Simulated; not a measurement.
# C2H4BBr: rigid scan of one bond length, by script

How does the energy of C2H4BBr change as one bond is stretched? The task is a rigid scan of one bond length, for C2H4BBr. SMILES: BC=CBr.

Program: an electronic-structure code through its Python package. Level of theory: r2SCAN/def2-SVP. These are calculated values, not measurements.

## 1. The system

Bond lengths: B1–C2 1.502 Å, C2–C3 1.343 Å, C3–Br4 1.984 Å, B1–H5 1.238 Å, B1–H6 1.212 Å, C2–H7 1.112 Å, C3–H8 1.028 Å. Angles: B1–C2–C3 120.8°, B1–C2–H7 118.1°, C3–C2–H7 121.0°, C2–B1–H5 121.4°, C2–B1–H6 123.9°, H5–B1–H6 114.6°, C2–C3–Br4 117.2°, C2–C3–H8 123.2°, Br4–C3–H8 119.5°.

The script holds or builds the structure itself.

## 2. The script

run_scan.py reads:

```python
import dft
import numpy as np

BASIS = 'def2-SVP'
XC = 'r2scan'

geometry_ang = [
    ('B', (-0.7048, 1.0351, 0.4768)),
    ('C', (0.3615, -0.0079, 0.3032)),
    ('C', (0.2748, -0.9252, -0.6745)),
    ('Br', (1.7648, -2.2252, -0.8308)),
    ('H', (-1.6768, 1.0986, -0.2874)),
    ('H', (-0.6736, 1.8977, 1.3273)),
    ('H', (1.2266, 0.0053, 1.0017)),
    ('H', (-0.4804, -0.9355, -1.3721)),
]
system = dft.Crystal.molecule()
for symbol, xyz in geometry_ang:
    system = system.atom(symbol, xyz)

symbols = [site.symbol for site in system.cartesian_sites]
start = np.array([site.position_ang for site in system.cartesian_sites])
axis = (start[0] - start[1]) / np.linalg.norm(start[0] - start[1])
moving = [0, 4, 5]
lengths, energies = [1.321, 1.382, 1.442, 1.502, 1.562, 1.622, 1.682, 1.772], []
for length in lengths:
    xyz = start.copy()
    xyz[moving] += (length - np.linalg.norm(start[0] - start[1])) * axis
    point = dft.Crystal.molecule()
    for symbol, place in zip(symbols, xyz):
        point = point.atom(symbol, place.tolist())
    model = point.calculation().basis(gaussian=BASIS).functional(XC)
    summary = model.run(threads=1, pin='off').report
    energies.append(summary['free_energy_ev'])
    print(f'r = {length:6.3f} A  E = {energies[-1]:.5f} eV  <S^2> = {abs(summary["mean_field"]["state"]["spin_squared"]):.3f}')

fit = np.polynomial.Polynomial.fit(lengths, np.array(energies) - min(energies), 4).convert()
roots = [r.real for r in fit.deriv().roots() if abs(r.imag) < 1e-9 and fit.deriv(2)(r.real) > 0]
r_e = min(roots, key=lambda r: abs(r - lengths[int(np.argmin(energies))]))
print(f'minimum of the fit at {r_e:.4f} A, force constant {fit.deriv(2)(r_e):.2f} eV/A^2')
```

## 3. What the engine is handed

The engine receives this input (first run):

```yaml
crystal:
  periodic: [false, false, false]
  atoms:
    - { symbol: B, position_ang: [-0.576517024698295, 0.9096201695210744, 0.4559147664706218] }
    - { symbol: C, position_ang: [0.3615, -0.0079, 0.3032] }
    - { symbol: C, position_ang: [0.2748, -0.9252, -0.6745] }
    - { symbol: Br, position_ang: [1.7648, -2.2252, -0.8308] }
    - { symbol: H, position_ang: [-1.548517024698295, 0.9731201695210745, -0.3082852335293782] }
    - { symbol: H, position_ang: [-0.545317024698295, 1.7722201695210744, 1.3064147664706218] }
    - { symbol: H, position_ang: [1.2266, 0.0053, 1.0017] }
    - { symbol: H, position_ang: [-0.4804, -0.9355, -1.3721] }
basis:
  gaussian:
    orbitals: def2-SVP
hamiltonian:
  xc: r2scan
```

## 4. Launch

Run with:

```bash
$ python run_scan.py
```

The program printed:

```text
r =  1.321 A  E = -72846.69595 eV  <S^2> = 0.000
r =  1.382 A  E = -72847.21607 eV  <S^2> = 0.000
r =  1.442 A  E = -72847.51155 eV  <S^2> = 0.000
r =  1.502 A  E = -72847.64612 eV  <S^2> = 0.000
r =  1.562 A  E = -72847.66036 eV  <S^2> = 0.000
r =  1.622 A  E = -72847.58532 eV  <S^2> = 0.000
r =  1.682 A  E = -72847.44487 eV  <S^2> = 0.000
r =  1.772 A  E = -72847.15058 eV  <S^2> = 0.000
minimum of the fit at 1.5390 A, force constant 27.60 eV/A^2
```

Wall time 41 s (1 thread of Arm Neoverse V1, shared host); peak memory 0.21 GiB.

## 5. Inputs of later runs

The engine's inputs for some of the other runs:

Run 2, against run 1:

```diff
@@ -4 +4 @@
-    - { symbol: B, position_ang: [-0.576517024698295, 0.9096201695210744, 0.4559147664706218] }
+    - { symbol: B, position_ang: [-0.6198319667926144, 0.951988625494417, 0.4629666973977285] }
@@ -8,2 +8,2 @@
-    - { symbol: H, position_ang: [-1.548517024698295, 0.9731201695210745, -0.3082852335293782] }
-    - { symbol: H, position_ang: [-0.545317024698295, 1.7722201695210744, 1.3064147664706218] }
+    - { symbol: H, position_ang: [-1.5918319667926146, 1.015488625494417, -0.3012333026022715] }
+    - { symbol: H, position_ang: [-0.5886319667926144, 1.814588625494417, 1.3134666973977285] }
```

Run 5, against run 1:

```diff
@@ -4 +4 @@
-    - { symbol: B, position_ang: [-0.576517024698295, 0.9096201695210744, 0.4559147664706218] }
+    - { symbol: B, position_ang: [-0.747646550021754, 1.0770102988583787, 0.48377567390394494] }
@@ -8,2 +8,2 @@
-    - { symbol: H, position_ang: [-1.548517024698295, 0.9731201695210745, -0.3082852335293782] }
-    - { symbol: H, position_ang: [-0.545317024698295, 1.7722201695210744, 1.3064147664706218] }
+    - { symbol: H, position_ang: [-1.7196465500217541, 1.1405102988583788, -0.28042432609605505] }
+    - { symbol: H, position_ang: [-0.716446550021754, 1.9396102988583788, 1.334275673903945] }
```

Run 6, against run 1:

```diff
@@ -4 +4 @@
-    - { symbol: B, position_ang: [-0.576517024698295, 0.9096201695210744, 0.4559147664706218] }
+    - { symbol: B, position_ang: [-0.7902514110981338, 1.1186841899796993, 0.4907119994060171] }
@@ -8,2 +8,2 @@
-    - { symbol: H, position_ang: [-1.548517024698295, 0.9731201695210745, -0.3082852335293782] }
-    - { symbol: H, position_ang: [-0.545317024698295, 1.7722201695210744, 1.3064147664706218] }
+    - { symbol: H, position_ang: [-1.7622514110981338, 1.1821841899796994, -0.27348800059398287] }
+    - { symbol: H, position_ang: [-0.7590514110981338, 1.9812841899796994, 1.341211999406017] }
```

## 6. The engine's runs

The 8 runs, in the order started:

| run | distance (Å) | energy from run 5 (eV) | SCF cycles | CPU time (s) |
| --- | --- | --- | --- | --- |
| 1 | 1.32 | 0.9644 | 18 | 5.2 |
| 2 | 1.38 | 0.4443 | 18 | 5 |
| 3 | 1.44 | 0.1488 | 18 | 4.9 |
| 4 | 1.50 | 0.0142 | 18 | 5 |
| 5 | 1.56 | 0.0000 | 18 | 5.1 |
| 6 | 1.62 | 0.0750 | 17 | 5 |
| 7 | 1.68 | 0.2155 | 18 | 5 |
| 8 | 1.77 | 0.5098 | 18 | 5 |

## 7. Summary of results

| quantity | value |
| --- | --- |
| bond length at the fit's minimum | 1.5390 Å |
| runs compared | 8 |
| range of energy | 0.964 eV |
| lowest point, distance (Å) | 1.56 |

The lowest point, at 1.56, lies inside the range. The ends stand 0.964 and 0.51 eV above it. The distance scanned is the script's pair 1, 0. Notes:
- The rest of the molecule is held rigid at a force-field or estimated start geometry, and the basis set is modest; single-reference methods fail as a bond breaks.
- The orbitals are restricted, so S² is zero by construction.
